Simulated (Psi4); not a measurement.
# C4H6F8O3Ru (SMILES [OH2]->[Ru]12(<-[OH2])(<-[OH2])(<-[C](F)(F)=[C]->1(F)F)<-[C](F)(F)=[C]->2(F)F): levels of theory compared

Wanted: a comparison of 3 runs (M06-2X/def2-SVP, PBE0/def2-SVP, wB97X/def2-SVP) of C4H6F8O3Ru. 

Program for the calculation: Psi4 1.11.

1 further run of the same task is left out (set aside as unsound or not needed).

## Step 1: Starting point

The species is C4H6F8O3Ru (22 atoms), meant as a singlet with charge 0. SMILES: `[OH2]->[Ru]12(<-[OH2])(<-[OH2])(<-[C](F)(F)=[C]->1(F)F)<-[C](F)(F)=[C]->2(F)F`. The shape comes from GFN2-xTB, which is rough for such elements, and wasn't checked as a minimum. This is one conformer, not always the lowest.

Some bond lengths: Ru1–O2 2.260 Å, Ru1–O5 2.215 Å, Ru1–O8 2.401 Å, Ru1–C11 2.003 Å, C11–F12 1.362 Å, C11–F13 1.342 Å, Ru1–C14 1.989 Å, C11–C14 1.436 Å, C14–F15 1.372 Å, C14–F16 1.368 Å, Ru1–C17 2.003 Å, C17–F18 1.342 Å, C17–F19 1.362 Å, Ru1–C20 1.989 Å, C17–C20 1.436 Å, C20–F21 1.368 Å. Some angles: O2–Ru1–O5 178.0°, O2–Ru1–O8 89.0°, O2–Ru1–C11 90.3°, O2–Ru1–C14 90.3°, O2–Ru1–C17 90.3°, O2–Ru1–C20 90.3°, O5–Ru1–O8 89.0°, O5–Ru1–C11 91.1°, O5–Ru1–C14 89.7°, O5–Ru1–C17 91.1°.

## Step 2: A single-point energy at M06-2X/def2-SVP (density fitting, core potential) (run 1)

c4h6f8o3ru.py reads:

```python
import psi4

psi4.set_memory('3300 MB')
psi4.set_num_threads(1)
psi4.set_output_file('run.log', False)

mol = psi4.geometry("""
0 1
Ru    -0.01496663     0.15183949    -0.06090587
O      0.37584763    -3.68836745    -1.88696712
H     -0.98836456    -4.80443970    -1.38828730
H      1.93691259    -4.50695901    -1.38949672
O     -0.40128334     3.97734437     1.59479657
H     -1.98128336     4.79158956     1.16448703
H      0.97267983     5.09630790     1.14250952
O     -0.16529434     2.01497717    -4.19504082
H     -1.55350605     1.20783735    -5.05433708
H      1.36685780     1.49611507    -5.03194383
C      2.87487815    -0.63502357     2.25289369
F      3.37287767    -3.13926973     2.57686834
F      3.05825717     0.57045163     4.47666670
C      3.72262818     0.54176558    -0.04040234
F      5.15800746    -0.87885493    -1.66732426
F      4.76184527     2.90464133     0.10831910
C     -2.72717715    -1.18650234     2.21390864
F     -3.17175412    -0.04225428     4.43361874
F     -2.73377230    -3.73997587     2.53461406
C     -3.75707789    -0.19284655    -0.09172731
F     -5.23754603     1.92315538     0.04350150
F     -4.86876598    -1.86151251    -1.73577014
units bohr
symmetry c1
no_reorient
no_com
""")

psi4.set_options({
    'puream': True,
    'e_convergence': 1e-09,
    'd_convergence': 1e-08,
    'scf_type': 'df',
    'dft_radial_points': 99,
    'dft_spherical_points': 590,
})

E = psi4.energy('m06-2x/def2-SVP', molecule=mol)
print('E =', round(E, 9))
```

Run with:

```
$ python c4h6f8o3ru.py
```

run.log:

```text
[...]
    !!!  WARNING: ECP capability is in beta. Please check occupations closely.  !!!
[...]
  Running in c1 symmetry.
[...]
  Nuclear repulsion = 1669.213452365590683
[...]
  Multiplicity = 1
[...]
  Nalpha       = 71
  Nbeta        = 71
[...]
    Number of basis functions: 271
[...]
   @DF-RKS iter   1: -1273.25707598131294   -5.73209e-01   4.57792e-03 DIIS/ADIIS
[...]
   @DF-RKS iter  17: -1273.87997176690033   -1.75078e-11   4.32332e-09 DIIS
[...]
    Orbital Energies [Eh]
    ---------------------
    Doubly Occupied:
       1A    -25.259913     2A    -25.259758     3A    -25.259736
       4A    -25.259694     5A    -25.257816     6A    -25.257604
       7A    -25.254507     8A    -25.254399     9A    -19.704800
      10A    -19.702591    11A    -19.696738    12A    -10.700809
      13A    -10.700803    14A    -10.680577    15A    -10.680516
      16A     -3.177612    17A     -2.006685    18A     -1.983948
      19A     -1.981393    20A     -1.377816    21A     -1.376321
      22A     -1.360820    23A     -1.360326    24A     -1.317475
      25A     -1.316881    26A     -1.306336    27A     -1.305999
      28A     -1.174947    29A     -1.172247    30A     -1.170390
      31A     -0.871107    32A     -0.851456    33A     -0.719021
      34A     -0.717425    35A     -0.680619    36A     -0.676652
[...]
  @DF-RKS Final Energy: -1273.87997176690033
   => Energetics <=
    Nuclear Repulsion Energy =           1669.2134523655906833
    One-Electron Energy =               -5129.4871021799190203
    Two-Electron Energy =                2255.3776929026125799
    DFT Exchange-Correlation Energy =     -68.9840148551842276
    Empirical Dispersion Energy =           0.0000000000000000
    VV10 Nonlocal Energy =                  0.0000000000000000
    Total Energy =                      -1273.8799717669003257
[...]
 Multipole Moments:
 ------------------------------------------------------------------------------------
     Multipole            Electronic (a.u.)      Nuclear  (a.u.)        Total (a.u.)
 ------------------------------------------------------------------------------------
 L = 1.  Multiply by 2.5417464519 to convert [e a0] to [Debye]
 Dipole X            :         -1.7493320            1.7198398           -0.0294922
 Dipole Y            :         23.5143696          -23.0666964            0.4476732
 Dipole Z            :        -77.5659130           75.5132292           -2.0526839
 Magnitude           :                                                    2.1011407
[...]
```

Standard output:

```text
E = -1273.879971767
```

Run time: 7.1 min. Hardware: 1 thread of Intel Xeon Platinum 8488C (Sapphire Rapids), shared host; peak memory 2.8 GiB.

## Step 3: Energy and gradient at PBE0/def2-SVP (density fitting, core potential) (run 2)

input.in reads:

```
memory 3.3 GB

molecule mol {
  0 1
  Ru    -0.007920     0.080350    -0.032230
  O      0.198890    -1.951800    -0.998540
  H     -0.523020    -2.542400    -0.734650
  H      1.024970    -2.384980    -0.735290
  O     -0.212350     2.104720     0.843930
  H     -1.048450     2.535600     0.616220
  H      0.514720     2.696850     0.604590
  O     -0.087470     1.066280    -2.219920
  H     -0.822080     0.639160    -2.674640
  H      0.723310     0.791710    -2.662790
  C      1.521320    -0.336040     1.192180
  F      1.784850    -1.661230     1.363620
  F      1.618360     0.301870     2.368950
  C      1.969930     0.286690    -0.021380
  F      2.729500    -0.465070    -0.882310
  F      2.519860     1.537070     0.057320
  C     -1.443160    -0.627870     1.171550
  F     -1.678420    -0.022360     2.346170
  F     -1.446650    -1.979110     1.341260
  C     -1.988160    -0.102050    -0.048540
  F     -2.771590     1.017690     0.023020
  F     -2.576440    -0.985070    -0.918530
  symmetry c1
}

set globals {
  basis def2-SVP
  puream true
  e_convergence 1e-09
  d_convergence 1e-08
  scf_type df
  dft_radial_points 99
  dft_spherical_points 590
}

gradient('pbe0')
```

Run with:

```
$ psi4 -n 1 input.in input.out
```

input.out:

```text
[...]
    !!!  WARNING: ECP capability is in beta. Please check occupations closely.  !!!
[...]
  Running in c1 symmetry.
[...]
  Nuclear repulsion = 1669.213451318432590
[...]
  Multiplicity = 1
[...]
  Nalpha       = 71
  Nbeta        = 71
[...]
    Number of basis functions: 271
[...]
   @DF-RKS iter   1: -1272.34578906483648    3.64721e-02   5.55505e-03 ADIIS/DIIS
[...]
   @DF-RKS iter  16: -1273.24076695937765   -6.36646e-12   4.00449e-09 DIIS
[...]
  @DF-RKS Final Energy: -1273.24076695937765
   => Energetics <=
    Nuclear Repulsion Energy =           1669.2134513184325897
    One-Electron Energy =               -5130.0853670356636940
    Two-Electron Energy =                2295.7617916345870981
    DFT Exchange-Correlation Energy =    -108.1306428767337025
    Empirical Dispersion Energy =           0.0000000000000000
    VV10 Nonlocal Energy =                  0.0000000000000000
    Total Energy =                      -1273.2407669593774244
[...]
 Multipole Moments:
 ------------------------------------------------------------------------------------
     Multipole            Electronic (a.u.)      Nuclear  (a.u.)        Total (a.u.)
 ------------------------------------------------------------------------------------
 L = 1.  Multiply by 2.5417464519 to convert [e a0] to [Debye]
 Dipole X            :         -0.5620874            0.5318104           -0.0302770
 Dipole Y            :          6.3497952           -5.8943727            0.4554226
 Dipole Z            :        -10.5269891            8.4797872           -2.0472019
 Magnitude           :                                                    2.0974657
[...]
  -Total Gradient:
     Atom            X                  Y                   Z
    ------   -----------------  -----------------  -----------------
       1        0.001103297038    -0.013012977945     0.027876621979
       2        0.001425726251    -0.013246136570    -0.000825876242
       3       -0.001414089077    -0.002978722875    -0.003334121153
       4        0.001896126689    -0.002578970109    -0.003386644188
       5       -0.001240928449     0.011475319626     0.004349273714
       6       -0.001435731651     0.001920618074     0.001180636044
       7        0.001084186554     0.002136307353     0.001044809273
       8        0.000180676966    -0.001175596857    -0.009555100440
       9       -0.001453709772     0.002092414224     0.002073706061
      10        0.001011091048     0.002330733741     0.002079922957
      11        0.008625253092     0.008093125757    -0.012823310593
      12       -0.003760097973    -0.004834384090    -0.000670338805
[...]
```

Run time: 3.3 min. Hardware: 1 thread of Intel Xeon Platinum 8488C (Sapphire Rapids), shared host; peak memory 2.5 GiB.

## Step 4: Energy and gradient at wB97X/def2-SVP (density fitting, core potential) (run 3)

calc.inp reads:

```
memory 3300 mb

molecule {
  Ru
  O 1 R2
  H 2 R3 1 A3
  H 2 R4 3 A4 1 D4
  O 1 R5 3 A5 2 D5
  H 5 R6 1 A6 3 D6
  H 5 R7 6 A7 1 D7
  O 1 R8 5 A8 7 D8
  H 8 R9 1 A9 5 D9
  H 8 R10 9 A10 1 D10
  C 1 R11 5 A11 7 D11
  F 11 R12 1 A12 5 D12
  F 11 R13 12 A13 4 D13
  C 11 R14 13 A14 12 D14
  F 14 R15 11 A15 13 D15
  F 14 R16 15 A16 11 D16
  C 1 R17 14 A17 16 D17
  F 17 R18 1 A18 14 D18
  F 17 R19 18 A19 1 D19
  C 17 R20 18 A20 19 D20
  F 20 R21 17 A21 18 D21
  F 20 R22 21 A22 6 D22

  R2 = 2.259681
  R3 = 0.96933
  A3 = 111.30655
  R4 = 0.969203
  A4 = 106.76888
  D4 = 121.69184
  R5 = 2.215293
  A5 = 161.90888
  D5 = 174.45578
  R6 = 0.967767
  A6 = 113.17404
  D6 = -52.8583
  R7 = 0.967746
  A7 = 108.57057
  D7 = 126.41468
  R8 = 2.400911
  A8 = 88.97243
  D8 = -61.08881
  R9 = 0.963771
  A9 = 105.85347
  D9 = -123.16405
  R10 = 0.963788
  A10 = 107.34706
  D10 = 112.76414
  R11 = 2.002782
  A11 = 91.06896
  D11 = 70.79526
  R12 = 1.361972
  A12 = 115.27656
  D12 = 159.93822
  R13 = 1.342063
  A13 = 109.76238
  D13 = 167.63355
  R14 = 1.435887
  A14 = 120.81971
  D14 = -142.49445
  R15 = 1.37233
  A15 = 117.74668
  D15 = 134.4154
  R16 = 1.368235
  A16 = 108.31467
  D16 = 137.5142
  R17 = 2.002642
  A17 = 138.26302
  D17 = -111.00636
  R18 = 1.342282
  A18 = 119.47833
  D18 = 65.04945
  R19 = 1.36186
  A19 = 109.76037
  D19 = 136.47096
  R20 = 1.436012
  A20 = 120.78464
  D20 = 142.47921
  R21 = 1.368467
  A21 = 118.19389
  D21 = -1.12432
  R22 = 1.372108
  A22 = 108.31782
  D22 = -153.58372
  units angstrom
  symmetry c1
  no_reorient
  no_com
}

set {
  puream true
  e_convergence 1e-09
  d_convergence 1e-08
  scf_type df
  dft_radial_points 99
  dft_spherical_points 590
}

E = gradient("wb97x/def2-SVP")
```

Run with:

```
$ psi4 -n 1 calc.inp calc.out
```

calc.out:

```text
[...]
    !!!  WARNING: ECP capability is in beta. Please check occupations closely.  !!!
[...]
  Running in c1 symmetry.
[...]
  Nuclear repulsion = 1669.213499925145697
[...]
  Multiplicity = 1
[...]
  Nalpha       = 71
  Nbeta        = 71
[...]
    Number of basis functions: 271
[...]
   @DF-RKS iter   1: -1273.53067157007945   -8.48012e-01   4.61562e-03 DIIS/ADIIS
[...]
   @DF-RKS iter  18: -1274.14387047650007   -3.97904e-11   7.83847e-09 DIIS
[...]
  @DF-RKS Final Energy: -1274.14387047650007
   => Energetics <=
    Nuclear Repulsion Energy =           1669.2134999251456975
    One-Electron Energy =               -5129.9138502171808796
    Two-Electron Energy =                2289.1410235432567788
    DFT Exchange-Correlation Energy =    -102.5845437277217087
    Empirical Dispersion Energy =           0.0000000000000000
    VV10 Nonlocal Energy =                  0.0000000000000000
    Total Energy =                      -1274.1438704765000693
[...]
 Multipole Moments:
 ------------------------------------------------------------------------------------
     Multipole            Electronic (a.u.)      Nuclear  (a.u.)        Total (a.u.)
 ------------------------------------------------------------------------------------
 L = 1.  Multiply by 2.5417464519 to convert [e a0] to [Debye]
 Dipole X            :         10.5441717           -8.7494574            1.7947143
 Dipole Y            :          6.3123211           -5.2355004            1.0768208
 Dipole Z            :         -1.2564999            1.7233061            0.4668062
 Magnitude           :                                                    2.1443998
[...]
  -Total Gradient:
     Atom            X                  Y                   Z
    ------   -----------------  -----------------  -----------------
       1       -0.026978607906    -0.016162813638     0.000373676605
       2       -0.003449172487    -0.001947594479     0.010770793523
       3        0.002250468636    -0.000529179490     0.003619438952
       4        0.000735033005     0.002189973346     0.003586933042
       5       -0.000056875101    -0.000112767706    -0.010211851972
       6        0.000830203791    -0.000964090387    -0.001954320094
       7       -0.000376660951     0.001298274835    -0.001858978175
       8        0.007759539134     0.004654397944     0.004356555454
       9       -0.000477722365    -0.001548896455    -0.002658150888
      10       -0.001593974106     0.000330872147    -0.002648822369
      11        0.006023638822     0.015499765105    -0.001285724320
      12        0.002117162237    -0.004282271475     0.001427558050
[...]
```

Wall time 4.7 min (1 thread of Intel Xeon Platinum 8488C (Sapphire Rapids), shared host); peak memory 3.2 GiB.

## Step 5: Overview of the runs

```tsv
run	level	task	energy (Eh)	dipole moment (D)	HOMO energy (eV)	LUMO energy (eV)	wall time
1	M06-2X/def2-SVP (density fitting, core potential)	energy	-1273.879972	5.34	-7.49	0.04	7.1 min
2	PBE0/def2-SVP (density fitting, core potential)	gradient	-1273.240767	5.33	-6.10	-0.97	3.3 min
3	wB97X/def2-SVP (density fitting, core potential)	gradient	-1274.143870	5.45	-8.44	1.34	4.7 min
```

## Step 6: Results

| quantity | value |
| --- | --- |
| run 3: total energy | -1274.14387 Eh |
| run 3: dipole moment | 5.45 D |
| run 3: HOMO energy | -8.44 eV |
| run 3: LUMO energy | 1.34 eV |
| run 3: HOMO–LUMO gap | 9.78 eV |
| run 3: largest force on an atom | 1.617 eV/Å |

In words: The dipole moment (its size) runs from 5.33 D (PBE0/def2-SVP) to 5.45 D (wB97X/def2-SVP). The HOMO–LUMO gap runs from 5.13 eV (PBE0/def2-SVP) to 9.78 eV (wB97X/def2-SVP). Totals of different functionals can't be ranked against each other. All runs together took 15 min, the longest 7.1 min.
